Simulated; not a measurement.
**AsAu3: structure types compared**

Which of 2 starting structures gives the lowest energy for AsAu3? Each is relaxed alike.

Computed with an electronic-structure code (DFT PBE, scalar-relativistic, plane waves, PAW, unless a step's input says otherwise).

## Step 1: The system as given

It takes space group Pm-3n (No. 223, cubic). Conventional cell: a = 5.322 Å, b = 5.322 Å, c = 5.322 Å, α = 90.00°, β = 90.00°, γ = 90.00°. Around As (site symmetry m-3) lie 12 Au at 2.97 Å. Au (site symmetry -4m2) has 2 Au at 2.66 Å and 4 As at 2.97 Å as nearest neighbours.

As a file:

```xyz
8
Lattice="5.3216 0.0000 0.0000 0.0000 5.3216 0.0000 0.0000 0.0000 5.3216" Properties=species:S:1:pos:R:3 pbc="T T T"
As    0.0000    0.0000    0.0000
As    2.6608    2.6608    2.6608
Au    0.0000    2.6608    1.3304
Au    0.0000    2.6608    3.9912
Au    1.3304    0.0000    2.6608
Au    3.9912    0.0000    2.6608
Au    2.6608    3.9912    0.0000
Au    2.6608    1.3304    0.0000
```

This is candidate A: A15 type (Pm-3n, No. 223).

## Step 2: Probe: one point at the start (candidate A)

The input, input.yaml:

```yaml
crystal:
  lattice:
    - [5.3215686613, 0.0, 0.0]
    - [0.0, 5.3215686613, 0.0]
    - [0.0, 0.0, 5.3215686613]
  atoms:
    - { symbol: As, position: [0.0, 0.0, 0.0] }
    - { symbol: As, position: [0.5, 0.5, 0.5] }
    - { symbol: Au, position: [0.0, 0.5, 0.25] }
    - { symbol: Au, position: [0.0, 0.5, 0.75] }
    - { symbol: Au, position: [0.25, 0.0, 0.5] }
    - { symbol: Au, position: [0.75, 0.0, 0.5] }
    - { symbol: Au, position: [0.5, 0.75, 0.0] }
    - { symbol: Au, position: [0.5, 0.25, 0.0] }
basis:
  ecutwfc: 420
kpoints:
  mp_grid: { grid: [4, 4, 4] }
hamiltonian:
  xc: pbe
scf:
  occupations: { method: gaussian, width: 0.1 }
  lower_state_search: "off"
output:
  forces: true
  stress: true
  eigenvalues: true
```

Command:

```sh
$ dft run input.yaml --threads 1 --pin off --max-ram 2560MiB --backend cpu --events-out ev --progress --plain --runs-dir out
```

Output, shortened:

```text
[...]
SCF converged after 6 iterations
Free energy (F): -88606.227296 eV
[...]
E sigma→0 (E₀):  -88606.218900 eV
Entropy (-TS):   -0.016793 eV (-2.099 meV/atom)
Fermi energy:    16.943945 eV
[...]
--- Forces (eV/Å), atoms counted from 1 ---
  atom   1  As     0.00000000     0.00000000    -0.00000000
  atom   2  As     0.00000000    -0.00000000     0.00000000
  atom   3  Au    -0.00000000     0.00000000     0.00000000
  atom   4  Au    -0.00000000     0.00000000    -0.00000000
  atom   5  Au     0.00000000    -0.00000000     0.00000000
  atom   6  Au     0.00000000     0.00000000     0.00000000
  atom   7  Au     0.00000000    -0.00000000    -0.00000000
  atom   8  Au    -0.00000000    -0.00000000     0.00000000
[...]
--- Stress (GPa, compression-positive) ---
        0.310450       0.000000       0.000000
       -0.000000       0.310450      -0.000000
        0.000000      -0.000000       0.310450
  P = ⅓ Tr σ = 0.3105 GPa (3.105 kbar)
--- Band table (eV; the first three rows and the last of 10) ---
[...]
```

Wall time 7 s (1 thread of AMD EPYC 7R43 (Zen 3), shared host); peak memory 0.49 GiB.

The probe gives pressure 0.3 GPa, largest force 0.00 eV/Å, gap on this mesh none (metal). By this gap the next run takes a mesh of 8×8×8.

## Step 3: Full relaxation (candidate A)

input.yaml, as its differences from that of step 2:

```diff
@@ -17,3 +17,3 @@
 kpoints:
-  mp_grid: { grid: [4, 4, 4] }
+  mp_grid: { grid: [8, 8, 8] }
 hamiltonian:
@@ -22,3 +22,2 @@
   occupations: { method: gaussian, width: 0.1 }
-  lower_state_search: "off"
 output:
@@ -27 +26,6 @@
   eigenvalues: true
+relax:
+  adjacent_minimum: "off"
+  f_tol: 0.01
+  max_steps: 80
+  cell: { stress_tol: 0.05 }
```

Command:

```sh
$ dft run input.yaml --threads 1 --pin off --max-ram 2560MiB --backend cpu --events-out ev --progress --plain --runs-dir out
```

Output, shortened:

```text
Warning: RAYON_NUM_THREADS=1 ignored (pool sized by the plan → 1); use --threads N
[...]
Pseudopotentials: kind: paw
Pseudopotential: As, paw, valence charge 15, recommended cutoff 420 eV (normal), As.paw
Pseudopotential: Au, paw, valence charge 19, recommended cutoff 420 eV (normal), Au.paw
Functional definition: PBE
[...]
Crystal: 8 atoms, lattice volume = 150.702 Å³
Basis set: ecut = 420 eV, 2945 PW (Γ), exchange–correlation on 72×72×72 points (8 copies of the dense FFT grid, shifted against one another)
Bands: 87, of which v1, the nominal top of the filled ones, is band 72 counted from 1 (71 counted from 0)
Symmetry: 48 space group operations
Space group: Pm-3n (ITA 223), of the structure as read, at distance tolerance 5.3e-5 Å
k-points: 35 of 512
[...]
SCF iter   1: F=—  HF=-88606.055328 eV  |F-HF|=—  |Δ(HF+E_count)|=         —  Δρ=1.86e-3  dr2=1.74e-3  ethr=1.77e-3  ⟨swp⟩=5.2  Hψ=9526  notcnv=0  defer=77
[...]
--- Relaxed structure (3 steps of the walk, 2 accepted, 1 SCFs on fresh bases) ---
  F+E_penalty+E_count = -88606.06202236 eV   max|allowed force component| = 5.370e-17 eV/Å   (the final SCF, on the basis selected at the relaxed cell)
  cell:  # Å, volume = 151.0813 Å³
    - [5.326029449797651, 0.0, -3.209883240645393e-35]
    - [6.419766481290786e-35, 5.326029449797651, 2.407412430484045e-35]
    - [-3.209883240645393e-35, 2.407412430484045e-35, 5.326029449797651]
  atoms:
    - { symbol: As, position: [-3.958392742336517e-36, -3.769897849844306e-36, -2.8274233873832292e-36] }
    - { symbol: As, position: [0.5, 0.5, 0.5] }
    - { symbol: Au, position: [3.2232626616168806e-35, 0.5, 0.25] }
    - { symbol: Au, position: [3.6002524466013123e-35, 0.5, 0.7500000000000001] }
    - { symbol: Au, position: [0.25, -2.7897244088847865e-35, 0.5] }
    - { symbol: Au, position: [0.7500000000000001, -3.317510107862989e-35, 0.5] }
    - { symbol: Au, position: [0.5, 0.7500000000000001, 1.8849489249221535e-37] }
    - { symbol: Au, position: [0.5, 0.25, -1.3194642474455061e-36] }
```

Wall time 1.8 min (1 thread of AMD EPYC 7R43 (Zen 3), shared host); peak memory 0.67 GiB.

Relaxation path:

```csv
step,energy from step 1 (eV/cell),largest force component (eV/Å),pressure (GPa),volume (Å³)
1,0.0000,0.0000,0.29,150.70
2,0.0011,0.0000,-0.52,151.77
3,-0.0002,0.0000,0.00,151.08
4,-0.0004,0.0000,0.00,151.08
```

Step 1 is the start. Step 4 repeats the geometry before it on a plane-wave basis chosen anew for that cell, so its energy need not be comparable with the rows above. Step 2 was tried and not accepted.

|  | before | after | change |
| --- | --- | --- | --- |
| a (Å) | 5.322 | 5.326 | +0.1 % |
| b (Å) | 5.322 | 5.326 | +0.1 % |
| c (Å) | 5.322 | 5.326 | +0.1 % |
| volume (Å³/atom) | 18.84 | 18.89 | +0.3 % |
| shortest distance (Å) | 2.661 | 2.663 | +0.1 % |
| space group (0.01 Å) | Pm-3n | Pm-3n | same |

The run keeps the 48 symmetry operations of the start, so it could not have lowered the symmetry.

## Step 4: Candidate B: Cu3Au (L1_2) type (Pm-3m, No. 221)

Symmetry: Pm-3m, No. 221, cubic system. The conventional cell has a = 4.183 Å, b = 4.183 Å, c = 4.183 Å, α = 90.00°, β = 90.00°, γ = 90.00°. As (site symmetry m-3m) has 12 Au at 2.96 Å as nearest neighbours. Around Au (site symmetry 4/mmm) lie 4 As at 2.96 Å and 8 Au at 2.96 Å.

```cif
data_structure
_symmetry_space_group_name_H-M 'P 1'
_symmetry_Int_Tables_number 1
_cell_length_a 4.1827
_cell_length_b 4.1827
_cell_length_c 4.1827
_cell_angle_alpha 90.000
_cell_angle_beta 90.000
_cell_angle_gamma 90.000
_cell_volume 73.17
loop_
_atom_site_label
_atom_site_type_symbol
_atom_site_fract_x
_atom_site_fract_y
_atom_site_fract_z
_atom_site_occupancy
As1 As 0.00000 0.00000 0.00000 1
Au1 Au 0.00000 0.50000 0.50000 1
Au2 Au 0.50000 0.00000 0.50000 1
Au3 Au 0.50000 0.50000 0.00000 1
```

## Step 5: Quick check of gap, pressure and forces (candidate B)

The input, input.yaml:

```yaml
crystal:
  lattice:
    - [4.1826502799, 0.0, 0.0]
    - [0.0, 4.1826502799, 0.0]
    - [0.0, 0.0, 4.1826502799]
  atoms:
    - { symbol: As, position: [0.0, 0.0, 0.0] }
    - { symbol: Au, position: [0.0, 0.5, 0.5] }
    - { symbol: Au, position: [0.5, 0.0, 0.5] }
    - { symbol: Au, position: [0.5, 0.5, 0.0] }
basis:
  ecutwfc: 420
kpoints:
  mp_grid: { grid: [4, 4, 4] }
hamiltonian:
  xc: pbe
scf:
  occupations: { method: gaussian, width: 0.1 }
  lower_state_search: "off"
output:
  forces: true
  stress: true
  eigenvalues: true
```

Command:

```sh
$ dft run input.yaml --threads 1 --pin off --max-ram 2560MiB --backend cpu --events-out ev --progress --plain --runs-dir out
```

Output, shortened:

```text
Warning: RAYON_NUM_THREADS=1 ignored (pool sized by the plan → 1); use --threads N
[...]
[... 4 set-up lines as earlier in the session ...]
[...]
Crystal: 4 atoms, lattice volume = 73.174 Å³
Basis set: ecut = 420 eV, 1365 PW (Γ), exchange–correlation on 60×60×60 points (8 copies of the dense FFT grid, shifted against one another)
Bands: 44, of which v1, the nominal top of the filled ones, is band 36 counted from 1 (35 counted from 0)
[... 1 set-up line as earlier in the session ...]
Space group: Pm-3m (ITA 221), of the structure as read, at distance tolerance 4.2e-5 Å
k-points: 10 of 64
[...]
SCF iter   1: F=—  HF=-44303.485037 eV  |F-HF|=—  |Δ(HF+E_count)|=         —  Δρ=2.00e-3  dr2=1.45e-3  ethr=1.77e-3  ⟨swp⟩=5.8  Hψ=1507  notcnv=0  defer=6
[...]
SCF iter   6: F=-44303.487362 eV  HF=-44303.487362 eV  |F-HF|=3.62e-9  |Δ(HF+E_count)|=   2.88e-8  Δρ=2.36e-6  dr2=3.05e-9  ethr=7.53e-11  ⟨swp⟩=4.7  Hψ=1596  notcnv=0
[...]
SCF converged after 6 iterations
Free energy (F): -44303.487362 eV
[...]
E sigma→0 (E₀):  -44303.478358 eV
Entropy (-TS):   -0.018008 eV (-4.502 meV/atom)
Fermi energy:    17.611734 eV
[...]
--- Forces (eV/Å), atoms counted from 1 ---
  atom   1  As    -0.00000000     0.00000000    -0.00000000
  atom   2  Au     0.00000000     0.00000000    -0.00000000
  atom   3  Au     0.00000000    -0.00000000    -0.00000000
  atom   4  Au     0.00000000    -0.00000000    -0.00000000
[...]
--- Stress (GPa, compression-positive) ---
        0.140187       0.000000       0.000000
        0.000000       0.140187       0.000000
        0.000000       0.000000       0.140187
  P = ⅓ Tr σ = 0.1402 GPa (1.402 kbar)
--- Band table (eV; the first three rows and the last of 10) ---
[...]
```

It took 2 s on 1 thread of AMD EPYC 7R43 (Zen 3), shared host; peak memory 0.35 GiB.

The probe gives pressure 0.1 GPa, largest force 0.00 eV/Å, gap on this mesh none (metal). The gap decides the next run's mesh: 12×12×12 points.

## Step 6: Full relaxation (candidate B)

input.yaml, as its differences from that of step 5:

```diff
@@ -13,3 +13,3 @@
 kpoints:
-  mp_grid: { grid: [4, 4, 4] }
+  mp_grid: { grid: [12, 12, 12] }
 hamiltonian:
@@ -18,3 +18,2 @@
   occupations: { method: gaussian, width: 0.1 }
-  lower_state_search: "off"
 output:
@@ -23 +22,6 @@
   eigenvalues: true
+relax:
+  adjacent_minimum: "off"
+  f_tol: 0.01
+  max_steps: 80
+  cell: { stress_tol: 0.05 }
```

Command:

```sh
$ dft run input.yaml --threads 1 --pin off --max-ram 2560MiB --backend cpu --events-out ev --progress --plain --runs-dir out
```

Output, shortened:

```text
Warning: RAYON_NUM_THREADS=1 ignored (pool sized by the plan → 1); use --threads N
[...]
[... 4 set-up lines as earlier in the session ...]
[...]
Crystal: 4 atoms, lattice volume = 73.174 Å³
Basis set: ecut = 420 eV, 1365 PW (Γ), exchange–correlation on 60×60×60 points (8 copies of the dense FFT grid, shifted against one another)
Bands: 44, of which v1, the nominal top of the filled ones, is band 36 counted from 1 (35 counted from 0)
[... 2 set-up lines as earlier in the session ...]
k-points: 84 of 1728
[...]
SCF iter   1: F=—  HF=-44303.516094 eV  |F-HF|=—  |Δ(HF+E_count)|=         —  Δρ=2.71e-3  dr2=7.22e-3  ethr=1.77e-3  ⟨swp⟩=6.1  Hψ=12601  notcnv=0  defer=50
[...]
--- Stress (GPa, compression-positive) ---
       -0.010702      -0.000000      -0.000000
       -0.000000      -0.010702      -0.000000
       -0.000000      -0.000000      -0.010702
  P = ⅓ Tr σ = -0.0107 GPa (-0.107 kbar)
--- Band table (eV; the first three rows and the last of 84) ---
[...]
--- Relaxed structure (3 steps of the walk, 2 accepted, 1 SCFs on fresh bases) ---
  F+E_penalty+E_count = -44303.51733238 eV   max|allowed force component| = 1.150e-29 eV/Å   (the final SCF, on the basis selected at the relaxed cell)
  cell:  # Å, volume = 73.5178 Å³
    - [4.189198267436306, -3.209883240645393e-35, -6.419766481290786e-35]
    - [0.0, 4.189198267436306, -8.024708101613482e-36]
    - [-6.419766481290786e-35, 8.024708101613482e-36, 4.189198267436306]
  atoms:
    - { symbol: As, position: [-5.91531071331323e-46, -1.2934289280954079e-46, 4.79855588838094e-47] }
    - { symbol: Au, position: [8.723904013740927e-48, 0.5, 0.5] }
    - { symbol: Au, position: [0.5, -2.4647567965292705e-47, 0.5] }
    - { symbol: Au, position: [0.5, 0.5, -7.765049673995351e-47] }
```

It took 56 s on 1 thread of AMD EPYC 7R43 (Zen 3), shared host; peak memory 0.54 GiB.

The steps of the relaxation:

| step | E - E(step 1) (eV/cell) | largest force component (eV/Å) | pressure (GPa) | volume (Å³) |
| --- | --- | --- | --- | --- |
| 1 | 0.0000 | 0.0000 | 0.57 | 73.17 |
| 2 | 0.0015 | 0.0000 | -0.97 | 74.11 |
| 3 | -0.0005 | 0.0000 | -0.01 | 73.52 |
| 4 | -0.0006 | 0.0000 | -0.01 | 73.52 |

Step 1 is the start. Step 4 repeats the geometry before it on a plane-wave basis chosen anew for that cell, so its energy need not be comparable with the rows above. Step 2 was tried and not accepted.

|  | before | after | change |
| --- | --- | --- | --- |
| a (Å) | 4.183 | 4.189 | +0.2 % |
| b (Å) | 4.183 | 4.189 | +0.2 % |
| c (Å) | 4.183 | 4.189 | +0.2 % |
| volume (Å³/atom) | 18.29 | 18.38 | +0.5 % |
| shortest distance (Å) | 2.958 | 2.962 | +0.2 % |
| space group (0.01 Å) | Pm-3m | Pm-3m | same |

The run keeps the 48 symmetry operations of the start, so it could not have lowered the symmetry.

## Step 7: Variant: mixing.algorithm broyden, mixing.beta 0.3, mixing.ndim 4, dr2_threshold 1.0e-05

The input, input.yaml:

```yaml
crystal:
  lattice:
    - [4.1891982674, 0.0, 0.0]
    - [0.0, 4.1891982674, 0.0]
    - [0.0, 0.0, 4.1891982674]
  atoms:
    - { symbol: As, position: [0.0, 0.0, 0.0] }
    - { symbol: Au, position: [0.0, 0.5, 0.5] }
    - { symbol: Au, position: [0.5, 0.0, 0.5] }
    - { symbol: Au, position: [0.5, 0.5, 0.0] }
basis:
  ecutwfc: 420
kpoints:
  mp_grid: { grid: [12, 12, 12] }
hamiltonian:
  xc: pbe
scf:
  occupations: { method: gaussian, width: 0.1 }
  mixing: { algorithm: broyden, beta: 0.3, ndim: 4 }
  convergence: { dr2_threshold: 1.0e-05 }
output:
  forces: true
  eigenvalues: true
  stress: true
```

Command:

```sh
$ dft run input.yaml --threads 1 --pin off --max-ram 2560MiB --backend cpu --events-out ev --progress --plain --runs-dir out
```

Output, shortened:

```text
Warning: scf.convergence.dr2_threshold = 1e-5 eV is looser than this run's default, which is 1e-7 eV or tighter. The error in the forces grows as the threshold's square root, so leave the key out unless less accurate forces are enough
Warning: output.stress: scf.convergence.dr2_threshold = 1e-5 eV is looser than the 4e-10 eV advised for a printed stress (1e-10 eV for each atom of the cell: 4). What an SCF threshold leaves in a stress goes as its square root, and in the free energy as the threshold itself, and one [...]
Warning: RAYON_NUM_THREADS=1 ignored (pool sized by the plan → 1); use --threads N
[...]
[... 4 set-up lines as earlier in the session ...]
[...]
Crystal: 4 atoms, lattice volume = 73.518 Å³
Basis set: ecut = 420 eV, 1419 PW (Γ), exchange–correlation on 60×60×60 points (8 copies of the dense FFT grid, shifted against one another)
Bands: 44, of which v1, the nominal top of the filled ones, is band 36 counted from 1 (35 counted from 0)
[...]
k-points: 84 of 1728
[...]
SCF iter   1: F=—  HF=-44303.516735 eV  |F-HF|=—  |Δ(HF+E_count)|=         —  Δρ=2.68e-3  dr2=7.19e-3  ethr=1.77e-3  ⟨swp⟩=6.1  Hψ=12602  notcnv=0  defer=54
[...]
SCF iter   6: F=-44303.517329 eV  HF=-44303.517335 eV  |F-HF|=5.73e-6  |Δ(HF+E_count)|=   6.98e-6  Δρ=5.03e-5  dr2=1.43e-6  ethr=1.39e-8  ⟨swp⟩=8.8  Hψ=16320  notcnv=0
[...]
SCF converged after 6 iterations
Stability not checked: this state was not tested for a lower state beside it, because the mixer in use, unlike msr1, does not test its closes by its own steps (another_mixer; see scf.mixing.algorithm and scf.lower_state_search)
Free energy (F): -44303.517329 eV
[...]
E sigma→0 (E₀):  -44303.514185 eV
Entropy (-TS):   -0.006288 eV (-1.572 meV/atom)
Fermi energy:    17.309843 eV
[...]
--- Forces (eV/Å), atoms counted from 1 ---
  atom   1  As    -0.00000000     0.00000000    -0.00000000
  atom   2  Au     0.00000000     0.00000000     0.00000000
  atom   3  Au     0.00000000    -0.00000000     0.00000000
  atom   4  Au     0.00000000     0.00000000    -0.00000000
[...]
--- Stress (GPa, compression-positive) ---
       -0.011596       0.000000       0.000000
        0.000000      -0.011596       0.000000
        0.000000       0.000000      -0.011596
  P = ⅓ Tr σ = -0.0116 GPa (-0.116 kbar)
--- Band table (eV; the first three rows and the last of 84) ---
[...]
```

Run time: 13 s. Hardware: 1 thread of AMD EPYC 7R43 (Zen 3), shared host; peak memory 0.51 GiB.

| run | ending | energy change | pressure (GPa) | gap (eV) | force (eV/Å) | cycles | time |
| --- | --- | --- | --- | --- | --- | --- | --- |
| step 6 | converged | 0 | 0.0 | 0.00 | 0.00 | - | 56 s |
| variant | converged | 0.0 meV/atom | 0.0 | 0.00 | 0.00 | 6 | 13 s |

With the changed mixing and convergence setting the energy agrees within 0.5 meV/atom.

## Step 8: What came out

Formation energies count from the elements, computed with the same settings in runs not shown here.

```
candidate                               start  space group at the end  atoms  volume (Å³/atom)  energy above the lowest (meV/atom)  gap on the mesh (eV)  formation energy (eV/atom)
        B  Cu3Au (L1_2) type (Pm-3m, No. 221)                   Pm-3m      4             18.38                                 0.0                  0.00                      +0.150
        A           A15 type (Pm-3n, No. 223)                   Pm-3n      8             18.89                               122.3                  0.00                      +0.272
```

In words: B (Pm-3m) is lowest, 122 meV/atom under A. Other structures, not tried here, may lie lower. The lowest formation energy here, +0.15 eV/atom, is positive, so the elements lie lower than the structures tried; another structure of the compound can lie lower. Spin-orbit coupling is left out for Au.
